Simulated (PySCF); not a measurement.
# MnO4 (-3): ligand-field states, part 2 of 2

PySCF 2.14.0. Atoms count from 0. The steps go on from the part before.

## 6. Ligand-field states: state-averaged CASSCF (angle to the S4 axis at 65°) in water

What the job is given:

```
{"job": {"kind": "lf", "basis": {"metal": "x2c-TZVPall", "ligand": "x2c-SVPall"}, "nevpt": true, "solvent": "water", "reuse": true}, "charge": -3, "metal": "Mn", "open_shell": "d2"}
Mn     0.000000     0.000000     0.000000
O      1.083047     1.083047     0.714225
O     -1.083047    -1.083047     0.714225
O     -1.083047     1.083047    -0.714225
O      1.083047    -1.083047    -0.714225
```

With the program's defaults for keys left out, this is: state-averaged CASSCF of the metal d shell, SC-NEVPT2 on the averaged canonical orbitals, state-interaction spin-orbit coupling.

Log:

```text
basis functions 104, electrons 60, active (2e, 5o)
start from the orbitals of the previous structure
stage 1: DIIS on the effective Fock matrix, level shift 0.30
cycle   1  E = -1455.3692596677  dE = -1.455e+03  max|g| = 1.071e+00
cycle   2  E = -1456.4988433647  dE = -1.130e+00  max|g| = 3.733e-01
cycle   3  E = -1456.5374595332  dE = -3.862e-02  max|g| = 3.378e-01
cycle   4  E = -1456.5958165713  dE = -5.836e-02  max|g| = 1.055e-01
cycle   5  E = -1456.5941439016  dE =  1.673e-03  max|g| = 1.733e-01
cycle   6  E = -1456.5932087502  dE =  9.352e-04  max|g| = 1.780e-01
cycle   7  E = -1456.5936067891  dE = -3.980e-04  max|g| = 1.706e-01
cycle   8  E = -1456.5927588224  dE =  8.480e-04  max|g| = 1.729e-01
cycle   9  E = -1456.5885107685  dE =  4.248e-03  max|g| = 1.928e-01
cycle  10  E = -1456.5919636445  dE = -3.453e-03  max|g| = 1.546e-01
cycle  11  E = -1456.5932522643  dE = -1.289e-03  max|g| = 1.237e-01
cycle  12  E = -1456.5928266754  dE =  4.256e-04  max|g| = 1.035e-01
cycle  13  E = -1456.5916453038  dE =  1.181e-03  max|g| = 1.112e-01
cycle  14  E = -1456.5904815285  dE =  1.164e-03  max|g| = 1.146e-01
cycle  15  E = -1456.5891254981  dE =  1.356e-03  max|g| = 1.182e-01
stage 2: quasi-Newton rotations from the point of smallest gradient
cycle  18  E = -1456.6002235645  dE = -7.397e-03  max|g| = 7.053e-02
cycle  19  E = -1456.6070099366  dE = -6.786e-03  max|g| = 2.298e-02
cycle  20  E = -1456.6081923994  dE = -1.182e-03  max|g| = 1.120e-02
cycle  21  E = -1456.6085113031  dE = -3.189e-04  max|g| = 6.572e-03
cycle  22  E = -1456.6085961029  dE = -8.480e-05  max|g| = 2.970e-03
cycle  23  E = -1456.6086247217  dE = -2.862e-05  max|g| = 1.666e-03
cycle  24  E = -1456.6086299634  dE = -5.242e-06  max|g| = 8.886e-04
cycle  25  E = -1456.6086307351  dE = -7.717e-07  max|g| = 2.493e-04
cycle  26  E = -1456.6086308901  dE = -1.551e-07  max|g| = 1.194e-04
cycle  27  E = -1456.6086309194  dE = -2.924e-08  max|g| = 8.096e-05
cycle  28  E = -1456.6086309311  dE = -1.176e-08  max|g| = 2.571e-05
cycle  29  E = -1456.6086309348  dE = -3.617e-09  max|g| = 1.512e-05
cycle  30  E = -1456.6086309355  dE = -7.878e-10  max|g| = 6.391e-06
converged average energy = -1456.6086309355

 mult deg   label        CASSCF/cm-1   NEVPT2/cm-1
   3   1   3B1                 0.0           0.0
   1   1   1A1             12172.8       10463.8
   1   1   1B1             13489.3       12139.3
   3   2   3E              10404.1       15083.9
   3   2   3E              17426.0       20321.9
   1   1   1A1             23853.6       21493.0
   1   2   1E              22445.2       23962.6
   1   2   1E              25424.2       26902.0
   3   1   3A2             20808.5       28328.2
   3   1   3B2             23299.1       29246.9
   1   1   1B1             31509.0       34981.1
   1   1   1B2             33244.4       35544.8
   3   1   3A2             37193.2       37777.4
   1   1   1B2             39261.0       39281.6
   1   1   1A1             44269.0       43353.2
   1   1   1A2             41357.4       43541.3
   3   2   3E              39315.0       43687.2
   1   2   1E              50280.0       50768.0
   1   1   1A1             72211.7       67345.1

spin-orbit levels / cm-1
      0.00  x1  3B1 1.00
      1.57  x2  3B1 1.00
  10434.77  x1  1A1 0.99
  12116.95  x1  1B1 0.99
  15086.84  x1  3E 1.00
  15094.32  x2  3E 1.00
  15103.57  x1  3E 1.00
  15103.72  x1  3E 1.00
  15108.71  x1  3E 0.99
  20247.42  x1  3E 1.00
  20261.33  x1  3E 1.00
  20330.87  x2  3E 1.00
  20395.49  x1  3E 0.98
  20426.40  x1  3E 1.00
  21523.22  x1  1A1 0.98
  23958.59  x2  1E 1.00
  26912.74  x1  1E 1.00
  26912.76  x1  1E 1.00
  28359.47  x1  3A2 1.00
  28366.08  x2  3A2 1.00
  29262.29  x2  3B2 1.00
  29262.62  x1  3B2 1.00
  35004.87  x1  1B1 1.00
  35549.50  x1  1B2 1.00
  37785.42  x1  3A2 1.00
  37789.03  x2  3A2 1.00
  39291.29  x1  1B2 1.00
  43320.64  x1  1A1 0.87 3E 0.13
  43421.67  x1  1A2 0.68 3E 0.32
  43707.97  x1  3E 1.00
```

Wall time 3 s (1 thread of AMD EPYC 9R14, shared host); peak memory 0.26 GiB.

Warnings kept with the result: strongly covalent, metal-shell active space is small for this complex.

In short:

```
             quantity     value
spin-orbit constant ζ  275 cm⁻¹
```

Powder susceptibility:

| T (K) | χT (cm³ K/mol) | μ(eff) |
| --- | --- | --- |
| 2 | 0.883 | 2.66 |
| 20 | 0.959 | 2.77 |
| 100 | 0.964 | 2.78 |
| 300 | 0.974 | 2.79 |

## 7. Ligand-field states: state-averaged CASSCF (angle to the S4 axis at 72°) in water

What the job is given:

```
{"job": {"kind": "lf", "basis": {"metal": "x2c-TZVPall", "ligand": "x2c-SVPall"}, "nevpt": true, "solvent": "water", "reuse": true}, "charge": -3, "metal": "Mn", "open_shell": "d2"}
Mn     0.000000     0.000000     0.000000
O      1.136522     1.136522     0.522239
O     -1.136522    -1.136522     0.522239
O     -1.136522     1.136522    -0.522239
O      1.136522    -1.136522    -0.522239
```

Level: state-averaged CASSCF of the metal d shell, SC-NEVPT2 on the averaged canonical orbitals, state-interaction spin-orbit coupling.

Log:

```text
basis functions 104, electrons 60, active (2e, 5o)
start from the orbitals of the previous structure
stage 1: DIIS on the effective Fock matrix, level shift 0.30
cycle   1  E = -1454.2219989180  dE = -1.454e+03  max|g| = 1.584e+00
cycle   2  E = -1456.3134157564  dE = -2.091e+00  max|g| = 5.214e-01
cycle   3  E = -1456.2159030537  dE =  9.751e-02  max|g| = 7.528e-01
cycle   4  E = -1456.5045268061  dE = -2.886e-01  max|g| = 1.998e-01
cycle   5  E = -1456.5483474784  dE = -4.382e-02  max|g| = 5.867e-02
cycle   6  E = -1456.5408991434  dE =  7.448e-03  max|g| = 1.280e-01
cycle   7  E = -1456.5088828396  dE =  3.202e-02  max|g| = 2.658e-01
cycle   8  E = -1456.4427829469  dE =  6.610e-02  max|g| = 4.226e-01
cycle   9  E = -1456.2751443845  dE =  1.676e-01  max|g| = 6.733e-01
cycle  10  E = -1455.8233457178  dE =  4.518e-01  max|g| = 1.112e+00
cycle  11  E = -1454.9141040560  dE =  9.092e-01  max|g| = 1.698e+00
cycle  12  E = -1453.8106699473  dE =  1.103e+00  max|g| = 2.215e+00
cycle  13  E = -1453.0682078241  dE =  7.425e-01  max|g| = 2.495e+00
cycle  14  E = -1452.6849615163  dE =  3.832e-01  max|g| = 2.613e+00
cycle  15  E = -1452.4746441824  dE =  2.103e-01  max|g| = 2.668e+00
stage 2: quasi-Newton rotations from the point of smallest gradient
cycle  17  E = -1456.5533258778  dE = -4.978e-03  max|g| = 1.884e-02
cycle  19  E = -1456.5537276035  dE = -4.017e-04  max|g| = 1.398e-02
cycle  20  E = -1456.5540878774  dE = -3.603e-04  max|g| = 8.215e-03
cycle  21  E = -1456.5541870035  dE = -9.913e-05  max|g| = 3.652e-03
cycle  22  E = -1456.5542253891  dE = -3.839e-05  max|g| = 2.494e-03
cycle  23  E = -1456.5542380176  dE = -1.263e-05  max|g| = 1.211e-03
cycle  24  E = -1456.5542405808  dE = -2.563e-06  max|g| = 3.792e-04
cycle  25  E = -1456.5542412060  dE = -6.253e-07  max|g| = 1.946e-04
cycle  26  E = -1456.5542412967  dE = -9.062e-08  max|g| = 8.204e-05
cycle  27  E = -1456.5542413187  dE = -2.206e-08  max|g| = 4.202e-05
cycle  28  E = -1456.5542413263  dE = -7.602e-09  max|g| = 3.168e-05
cycle  29  E = -1456.5542413285  dE = -2.164e-09  max|g| = 1.196e-05
cycle  30  E = -1456.5542413290  dE = -5.373e-10  max|g| = 5.848e-06
converged average energy = -1456.5542413290

 mult deg   label        CASSCF/cm-1   NEVPT2/cm-1
   3   1   3B1                 0.0           0.0
   1   1   1A1             10475.9        8007.1
   1   1   1B1             13172.4       12213.2
   3   2   3E               7483.7       12490.5
   3   2   3E              14721.7       17894.5
   1   2   1E              18764.6       20117.8
   1   1   1A1             23758.3       22511.0
   3   1   3A2             15549.1       23890.0
   1   2   1E              23123.3       25648.2
   1   1   1B1             25640.7       29954.8
   1   1   1B2             29409.8       31798.4
   3   1   3B2             28752.8       35714.0
   1   1   1A1             42118.2       39471.1
   1   1   1B2             42962.7       44887.1
   3   1   3A2             43529.3       46593.3
   3   2   3E              42561.2       49175.5
   1   1   1A2             48628.8       52847.6
   1   2   1E              53067.9       56186.1
   1   1   1A1             82973.0       83068.2

spin-orbit levels / cm-1
      0.00  x1  3B1 1.00
      2.38  x2  3B1 1.00
   7979.56  x1  1A1 0.99
  12175.25  x1  1B1 0.98
  12468.52  x1  3E 1.00
  12489.20  x1  3E 0.99
  12502.01  x2  3E 1.00
  12540.76  x1  3E 1.00
  12541.15  x1  3E 0.98
  17813.34  x1  3E 1.00
  17847.27  x1  3E 0.99
  17905.38  x1  3E 1.00
  17905.40  x1  3E 1.00
  17998.97  x1  3E 1.00
  18008.57  x1  3E 1.00
  20116.56  x1  1E 0.99
  20116.65  x1  1E 0.99
  22507.10  x1  1A1 0.99
  23932.05  x2  3A2 0.99
  23938.91  x1  3A2 0.99
  25664.18  x1  1E 1.00
  25664.29  x1  1E 1.00
  29977.85  x1  1B1 1.00
  31819.30  x1  1B2 1.00
  35727.55  x2  3B2 1.00
  35728.90  x1  3B2 1.00
  39494.40  x1  1A1 1.00
  44880.99  x1  1B2 0.99
  46593.84  x1  3A2 0.99
  46598.88  x2  3A2 1.00
```

It took 3 s on 1 thread of AMD EPYC 9R14, shared host; peak memory 0.27 GiB.

Warnings kept with the result: strongly covalent, metal-shell active space is small for this complex.

In short:

```
             quantity     value
spin-orbit constant ζ  279 cm⁻¹
```

Powder susceptibility:

```
T (K)  χT (cm³ K/mol)  μ(eff)
    2           0.791    2.52
   20           0.953    2.76
  100           0.959    2.77
  300           0.971    2.79
```

## 8. Ligand-field states: state-averaged CASSCF (angle to the S4 axis at 80°) in water

What the job is given:

```
{"job": {"kind": "lf", "basis": {"metal": "x2c-TZVPall", "ligand": "x2c-SVPall"}, "nevpt": true, "solvent": "water", "reuse": true}, "charge": -3, "metal": "Mn", "open_shell": "d2"}
Mn     0.000000     0.000000     0.000000
O      1.176856     1.176856     0.293465
O     -1.176856    -1.176856     0.293465
O     -1.176856     1.176856    -0.293465
O      1.176856    -1.176856    -0.293465
```

With the program's defaults for keys left out, this is: state-averaged CASSCF of the metal d shell, SC-NEVPT2 on the averaged canonical orbitals, state-interaction spin-orbit coupling.

Log:

```text
basis functions 104, electrons 60, active (2e, 5o)
start from the orbitals of the previous structure
stage 1: DIIS on the effective Fock matrix, level shift 0.30
cycle   1  E = -1453.4264816666  dE = -1.453e+03  max|g| = 2.088e+00
cycle   2  E = -1455.9809802779  dE = -2.554e+00  max|g| = 7.298e-01
cycle   3  E = -1455.5170248792  dE =  4.640e-01  max|g| = 1.242e+00
cycle   4  E = -1456.3209343347  dE = -8.039e-01  max|g| = 5.128e-01
cycle   5  E = -1456.4710505847  dE = -1.501e-01  max|g| = 6.257e-02
cycle   6  E = -1456.4789776663  dE = -7.927e-03  max|g| = 5.646e-02
cycle   7  E = -1456.4796231181  dE = -6.455e-04  max|g| = 6.567e-02
cycle   8  E = -1456.4768781212  dE =  2.745e-03  max|g| = 1.026e-01
cycle   9  E = -1456.4535375567  dE =  2.334e-02  max|g| = 2.223e-01
cycle  10  E = -1456.3209221994  dE =  1.326e-01  max|g| = 5.491e-01
cycle  11  E = -1456.0417529299  dE =  2.792e-01  max|g| = 9.101e-01
cycle  12  E = -1455.6672768555  dE =  3.745e-01  max|g| = 1.208e+00
cycle  13  E = -1455.0389015414  dE =  6.284e-01  max|g| = 1.566e+00
cycle  14  E = -1454.2206997500  dE =  8.182e-01  max|g| = 1.948e+00
cycle  15  E = -1453.4120018571  dE =  8.087e-01  max|g| = 2.272e+00
stage 2: quasi-Newton rotations from the point of smallest gradient
cycle  18  E = -1456.4810025185  dE = -2.025e-03  max|g| = 1.890e-02
cycle  19  E = -1456.4820110078  dE = -1.008e-03  max|g| = 5.661e-03
cycle  20  E = -1456.4821804433  dE = -1.694e-04  max|g| = 3.287e-03
cycle  21  E = -1456.4822290529  dE = -4.861e-05  max|g| = 1.841e-03
cycle  22  E = -1456.4822511529  dE = -2.210e-05  max|g| = 1.233e-03
cycle  23  E = -1456.4822552729  dE = -4.120e-06  max|g| = 4.885e-04
cycle  24  E = -1456.4822562045  dE = -9.316e-07  max|g| = 2.839e-04
cycle  25  E = -1456.4822565288  dE = -3.243e-07  max|g| = 1.717e-04
cycle  26  E = -1456.4822566877  dE = -1.589e-07  max|g| = 1.696e-04
cycle  27  E = -1456.4822567733  dE = -8.569e-08  max|g| = 1.167e-04
cycle  28  E = -1456.4822568050  dE = -3.165e-08  max|g| = 4.229e-05
cycle  29  E = -1456.4822568094  dE = -4.382e-09  max|g| = 1.510e-05
cycle  30  E = -1456.4822568104  dE = -9.900e-10  max|g| = 1.358e-05
cycle  31  E = -1456.4822568107  dE = -3.370e-10  max|g| = 6.681e-06
converged average energy = -1456.4822568107

 mult deg   label        CASSCF/cm-1   NEVPT2/cm-1
   3   1   3B1                 0.0           0.0
   1   1   1A1              8060.0        3493.8
   3   2   3E               4964.5       10781.4
   1   1   1B1             12986.1       12754.3
   1   2   1E              15252.1       16850.0
   3   2   3E              13026.9       18702.2
   3   1   3A2             11504.9       22438.7
   1   1   1A1             24380.4       26064.4
   1   2   1E              22024.7       27544.8
   1   1   1B1             21473.8       27593.2
   1   1   1B2             25872.7       30689.3
   1   1   1A1             41086.4       38827.6
   3   1   3B2             33413.8       42397.0
   1   1   1B2             47195.8       51546.3
   3   2   3E              46729.6       57652.5
   3   1   3A2             50912.1       58467.5
   1   2   1E              56376.9       64670.0
   1   1   1A2             56434.7       64967.5
   1   1   1A1             94780.9      102137.5

spin-orbit levels / cm-1
      0.00  x1  3B1 1.00
      2.79  x2  3B1 1.00
   3484.11  x1  1A1 1.00
  10719.43  x1  3E 1.00
  10725.53  x1  3E 0.99
  10793.69  x2  3E 1.00
  10867.36  x1  3E 1.00
  10876.65  x1  3E 1.00
  12724.60  x1  1B1 0.99
  16851.20  x1  1E 1.00
  16851.22  x1  1E 1.00
  18592.16  x1  3E 1.00
  18629.53  x1  3E 0.99
  18721.42  x1  3E 1.00
  18721.43  x1  3E 1.00
  18834.51  x1  3E 1.00
  18845.00  x1  3E 1.00
  22458.99  x1  3A2 1.00
  22474.11  x2  3A2 1.00
  26089.17  x1  1A1 1.00
  27561.79  x1  1E 1.00
  27561.82  x1  1E 1.00
  27616.03  x1  1B1 1.00
  30712.11  x1  1B2 1.00
  38854.15  x1  1A1 1.00
  42411.42  x2  3B2 1.00
  42412.10  x1  3B2 1.00
  51546.36  x1  1B2 1.00
  57607.32  x1  3E 1.00
  57620.79  x1  3E 1.00
```

It took 3 s on 1 thread of AMD EPYC 9R14, shared host; peak memory 0.26 GiB.

Warnings kept with the result: strongly covalent, metal-shell active space is small for this complex.

Key values:

```
             quantity     value
spin-orbit constant ζ  286 cm⁻¹
```

Powder susceptibility:

```
T (K)  χT (cm³ K/mol)  μ(eff)
    2           0.739    2.43
   20           0.948    2.75
  100           0.956    2.77
  300           0.969    2.78
```

## 9. Ligand-field states: state-averaged CASSCF (angle to the S4 axis at 90°) in water

What the job is given:

```
{"job": {"kind": "lf", "basis": {"metal": "x2c-TZVPall", "ligand": "x2c-SVPall"}, "nevpt": true, "solvent": "water", "reuse": true}, "charge": -3, "metal": "Mn", "open_shell": "d2"}
Mn     0.000000     0.000000     0.000000
O      1.195010     1.195010     0.000000
O     -1.195010    -1.195010     0.000000
O     -1.195010     1.195010     0.000000
O      1.195010    -1.195010     0.000000
```

With the program's defaults for keys left out, this is: state-averaged CASSCF of the metal d shell, SC-NEVPT2 on the averaged canonical orbitals, state-interaction spin-orbit coupling.

Log:

```text
basis functions 104, electrons 60, active (2e, 5o)
start from the orbitals of the previous structure
stage 1: DIIS on the effective Fock matrix, level shift 0.30
cycle   1  E = -1451.8737919609  dE = -1.452e+03  max|g| = 2.471e+00
cycle   2  E = -1455.0529082278  dE = -3.179e+00  max|g| = 8.751e-01
cycle   3  E = -1454.9872820757  dE =  6.563e-02  max|g| = 1.615e+00
cycle   4  E = -1456.2259854120  dE = -1.239e+00  max|g| = 5.480e-01
cycle   5  E = -1456.2316155533  dE = -5.630e-03  max|g| = 5.989e-01
cycle   6  E = -1456.2694099758  dE = -3.779e-02  max|g| = 5.264e-01
cycle   7  E = -1456.3620533022  dE = -9.264e-02  max|g| = 2.976e-01
cycle   8  E = -1456.2397565586  dE =  1.223e-01  max|g| = 6.109e-01
cycle   9  E = -1456.1600924727  dE =  7.966e-02  max|g| = 6.715e-01
cycle  10  E = -1456.2024418785  dE = -4.235e-02  max|g| = 4.983e-01
...
cycle  32  E = -1456.4228171052  dE = -7.340e-04  max|g| = 6.902e-03
cycle  33  E = -1456.4229656275  dE = -1.485e-04  max|g| = 2.631e-03
cycle  34  E = -1456.4229895371  dE = -2.391e-05  max|g| = 2.111e-03
cycle  35  E = -1456.4229949626  dE = -5.425e-06  max|g| = 7.839e-04
cycle  36  E = -1456.4229964362  dE = -1.474e-06  max|g| = 7.038e-04
cycle  37  E = -1456.4229968519  dE = -4.157e-07  max|g| = 3.576e-04
cycle  38  E = -1456.4229969871  dE = -1.352e-07  max|g| = 9.662e-05
cycle  39  E = -1456.4229970198  dE = -3.270e-08  max|g| = 6.847e-05
cycle  40  E = -1456.4229970305  dE = -1.068e-08  max|g| = 2.770e-05
cycle  41  E = -1456.4229970312  dE = -7.224e-10  max|g| = 1.981e-05
cycle  42  E = -1456.4229970314  dE = -2.549e-10  max|g| = 3.949e-06
converged average energy = -1456.4229970314

 mult deg   label        CASSCF/cm-1   NEVPT2/cm-1
   1   1   1A1g                0.0           0.0
   3   1   3B2g            -6857.4        5004.0
   3   2   3Eg             -3914.6       16778.5
   1   1   1B2g             7323.4       19850.5
   1   2   1Eg              3924.1       21973.3
   3   2   3Eg              7135.6       34512.1
   3   1   3A2g             4228.7       35608.7
   1   1   1B2g            13511.3       38357.0
   1   1   1A1g            20178.4       42118.5
   1   1   1B1g            19051.0       43382.8
   1   2   1Eg             16541.5       43439.0
   1   1   1A1g            35858.4       51770.7
   3   1   3B1g            28374.0       52767.0
   1   1   1B1g            42410.7       62766.5
   3   2   3Eg             45307.7       77387.3
   3   1   3A2g            51843.2       80635.5
   1   2   1Eg             54113.4       83888.9
   1   1   1A2g            57501.5       87171.4
   1   1   1A1g            98780.0      128425.1

spin-orbit levels / cm-1
      0.00  x1  1A1g 1.00
   5003.30  x1  3B2g 1.00
   5005.13  x2  3B2g 1.00
  16669.32  x1  3Eg 1.00
  16669.38  x1  3Eg 1.00
  16787.37  x1  3Eg 1.00
  16787.40  x1  3Eg 1.00
  16896.91  x1  3Eg 1.00
  16914.50  x1  3Eg 1.00
  19854.73  x1  1B2g 0.99
  21983.47  x1  1Eg 1.00
  21983.50  x1  1Eg 1.00
  34361.02  x1  3Eg 1.00
  34368.93  x1  3Eg 1.00
  34518.55  x1  3Eg 1.00
  34518.58  x1  3Eg 1.00
  34662.89  x1  3Eg 0.99
  34684.18  x1  3Eg 1.00
  35629.27  x1  3A2g 0.99
  35632.98  x2  3A2g 1.00
  38378.04  x1  1B2g 1.00
  42138.06  x1  1A1g 1.00
  43400.96  x1  1B1g 1.00
  43452.21  x1  1Eg 1.00
  43452.24  x1  1Eg 1.00
  51794.32  x1  1A1g 1.00
  52778.99  x2  3B1g 1.00
  52780.15  x1  3B1g 1.00
  62772.74  x1  1B1g 1.00
  77309.09  x1  3Eg 1.00
```

Wall time 3.5 s (1 thread of AMD EPYC 9R14, shared host); peak memory 0.26 GiB.

Warnings kept with the result: strongly covalent, metal-shell active space is small for this complex.

Key values:

```
             quantity     value
spin-orbit constant ζ  293 cm⁻¹
```

Powder susceptibility:

```
T (K)  χT (cm³ K/mol)  μ(eff)
    2           0.000    0.03
   20           0.001    0.08
  100           0.004    0.17
  300           0.011    0.30
```

## 10. The runs side by side

From the NEVPT2 states (cm⁻¹; the spread is that of the fitted one-electron ligand-field levels):

```csv
step,setting,ground state,next state,orbital spread,Racah B,ζ,"μ(eff), 300 K"
2,as given,3A2,1E at 11954,15585,779,274,2.79
3,angle to the S4 axis at 45,3B1,3B2 at 10415,22434,603,273,2.79
4,angle to the S4 axis at 50,3B1,1B1 at 11714,19084,725,274,2.79
5,angle to the S4 axis at 60,3B1,1A1 at 11488,21726,704,274,2.79
6,angle to the S4 axis at 65,3B1,1A1 at 10464,27532,703,275,2.79
7,angle to the S4 axis at 72,3B1,1A1 at 8007,36680,754,279,2.79
8,angle to the S4 axis at 80,3B1,1A1 at 3494,47962,828,286,2.78
9,angle to the S4 axis at 90,1A1g,3B2g at 5004,61808,1104,293,0.30
```

## 11. What came out

What follows sums up all 2 parts.

| quantity | value |
| --- | --- |
| spin-orbit constant ζ (step 2, state-averaged CASSCF in water) | 274 cm⁻¹ |
| ground multiplicity, μ(eff) at 300 K (step 2, 4 donors at 1.69 Å) | 3, 2.79 μB |
| ground multiplicity, μ(eff) at 300 K (step 3, 4 donors at 1.69 Å) | 3, 2.79 μB |
| ground multiplicity, μ(eff) at 300 K (step 4, 4 donors at 1.69 Å) | 3, 2.79 μB |
| ground multiplicity, μ(eff) at 300 K (step 5, 4 donors at 1.69 Å) | 3, 2.79 μB |
| ground multiplicity, μ(eff) at 300 K (step 6, 4 donors at 1.69 Å) | 3, 2.79 μB |
| ground multiplicity, μ(eff) at 300 K (step 7, 4 donors at 1.69 Å) | 3, 2.79 μB |
| ground multiplicity, μ(eff) at 300 K (step 8, 4 donors at 1.69 Å) | 3, 2.78 μB |
| ground multiplicity, μ(eff) at 300 K (step 9, 4 donors at 1.69 Å) | 1, 0.30 μB |

**Reading.** In step 2 ζ is 59 % of the free ion's 464 cm⁻¹: an effective value, diluted by mixing with the ligands. In step 2, χT goes from 0.96 at 2 K to 0.98 cm³ K/mol at 300 K: nearly flat, so one level governs the whole range. In step 9 the ground spin is not settled: NEVPT2 puts multiplicity 1 lowest, 5004 cm⁻¹ below multiplicity 3, and CASSCF favours 3. The spread of the ligand-field levels runs from 15585 cm⁻¹ (as given) to 61808 cm⁻¹ (angle to the S4 axis at 90); μ(eff) at 300 K: 0.30 to 2.79 μB; the ground multiplicity changes (3, 1). The bonding is strongly covalent, and an active space of the metal's shell alone is small for it, so these values are rough.
